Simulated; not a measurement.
**F₂H₂OSi + H₂: a complex and its separated parts**

The complex below is one end of an elementary step. How strongly is it bound against its free parts?

The runs use an electronic-structure code, Gaussian basis; PBE0-D4/def2-TZVP structures, single points in def2-TZVPP, no counterpoise correction.

Levels: SPW92, PBE-D4, BLYP-D4, r2SCAN-D4, B97M-V, PBE0-D4, B3LYP-D4, r2SCAN0-D4, BHLYP-D4, CAM-B3LYP-D4, wB97X-V, wB97M-V, B2PLYP, PBE-QIDH, RPA on PBE, Hartree-Fock, MP2, CCSD, CCSD(T).

Correlated methods freeze the cores. B3LYP uses VWN-RPA correlation. B2PLYP carries no dispersion term here.

94 further runs of the same task are left out: 94 set aside as unsound or not needed.

**1. The starting structure**

The complex: 8 atoms, charge 0, spin multiplicity 1.

Atoms are counted from 1 here; the program's logs count them from 0.

Bond lengths: Si1–F3 1.584 Å, Si1–F4 1.584 Å, Si1–H5 1.462 Å, Si1–O7 1.615 Å, H2–H6 0.747 Å, O7–H8 0.958 Å. Angles: F3–Si1–F4 105.6°, F3–Si1–H5 110.3°, F3–Si1–O7 111.1°, F4–Si1–H5 110.2°, F4–Si1–O7 111.1°, H5–Si1–O7 108.5°, Si1–O7–H8 120.8°.

As a file:

```
Si   -0.57891    1.03455    0.00036
H     0.54437   -3.28883   -0.00972
F    -0.62869    1.94094   -1.29737
F    -0.61848    2.04023    1.22317
H    -1.73776    0.14332    0.04029
H     0.62980   -2.54670    0.00381
O     0.76150    0.13385    0.03039
H     1.62817    0.54255    0.00897
```

Its parts: F₂H₂OSi holds atoms 1, 3, 4, 5, 7, 8; H₂ holds atoms 2, 6. Each part counts its atoms afresh in its own runs.

**2. Relaxing F₂H₂OSi alone**

relax-a/in.yaml

```yaml
crystal:
  periodic: [false, false, false]
  atoms:
    - {symbol: Si, position_ang: [-0.578908, 1.034552, 0.000365]}
    - {symbol: F, position_ang: [-0.628691, 1.940935, -1.297370]}
    - {symbol: F, position_ang: [-0.618483, 2.040229, 1.223166]}
    - {symbol: H, position_ang: [-1.737759, 0.143320, 0.040288]}
    - {symbol: O, position_ang: [0.761496, 0.133846, 0.030393]}
    - {symbol: H, position_ang: [1.628174, 0.542545, 0.008970]}
basis:
  gaussian: {orbitals: def2-TZVP}
hamiltonian: {xc: pbe0, dispersion: d4}
relax: {f_tol: 0.005, max_steps: 200}
```

Run with:

```
> dft run in.yaml --threads 4 --pin off --events-out ev --progress --plain --max-ram 9574MiB
```

After this run come: Relaxing H₂ alone; SPW92/def2-TZVPP; PBE-D4/def2-TZVPP; BLYP-D4/def2-TZVPP; r2SCAN-D4/def2-TZVPP; B97M-V/def2-TZVPP; PBE0-D4/def2-TZVPP; B3LYP-D4/def2-TZVPP; r2SCAN0-D4/def2-TZVPP; BHLYP-D4/def2-TZVPP; CAM-B3LYP-D4/def2-TZVPP; wB97X-V/def2-TZVPP; wB97M-V/def2-TZVPP; B2PLYP/def2-TZVPP; PBE-QIDH/def2-TZVPP; RPA on PBE/def2-TZVPP; CCSD(T)/def2-TZVPP; Vibrations of F₂H₂OSi; Vibrations of H₂.

**Question.** What will these runs give? Wanted: complex less parts, CCSD(T)/def2-TZVPP; with zero-point energy; largest T1 diagnostic.

The runs gave:

| quantity | value |
| --- | --- |
| complex less parts, CCSD(T)/def2-TZVPP | -0.0213 eV |
| with zero-point energy | +0.0180 eV |
| largest T1 diagnostic | 0.011 |

In words: At CCSD(T) the complex lies 0.0213 eV below its parts. r2SCAN0-D4 is the best functional here (+0.0009 eV from CCSD(T)); SPW92 is the worst (-0.0306 eV). Mean unsigned error by rung: LDA 0.0306, GGA 0.0093, meta-GGA 0.0040, hybrid 0.0059, range-separated hybrid 0.0056, double hybrid 0.0056 eV. PBE-D4 gives a relative energy 0.0149 eV too low, an error of 70 % of the reference. No counterpoise was applied, and triple zeta lacks some correlation, so the CCSD(T) reference has a basis error of its own, and close matches with it are partly luck.

Timing: 160 of the runs behind this (inputs of 2 to 8 atoms) needed 0.1 s to 2 min of wall time each (median 1.4 s), on 4 threads of Arm Neoverse V2. Among them: PBE-D4/def2-TZVPP (7 runs, 2 to 8 atoms), 0.1 to 1.1 s each; PBE0-D4/def2-TZVPP (7 runs, 2 to 8 atoms), 0.15 to 1.8 s each; r2SCAN-D4/def2-TZVPP (7 runs, 2 to 8 atoms), 0.35 to 2.7 s each; r2SCAN0-D4/def2-TZVPP (7 runs, 2 to 8 atoms), 0.35 to 3 s each; wB97M-V/def2-TZVPP (7 runs, 2 to 8 atoms), 0.2 to 4.8 s each; PBE0-D4/def2-TZVP (2 runs, 8 atoms), 47 s to 2 min each. The times give a sense of scale, and aren't a controlled comparison. The hosts were shared, and the program was a development build.
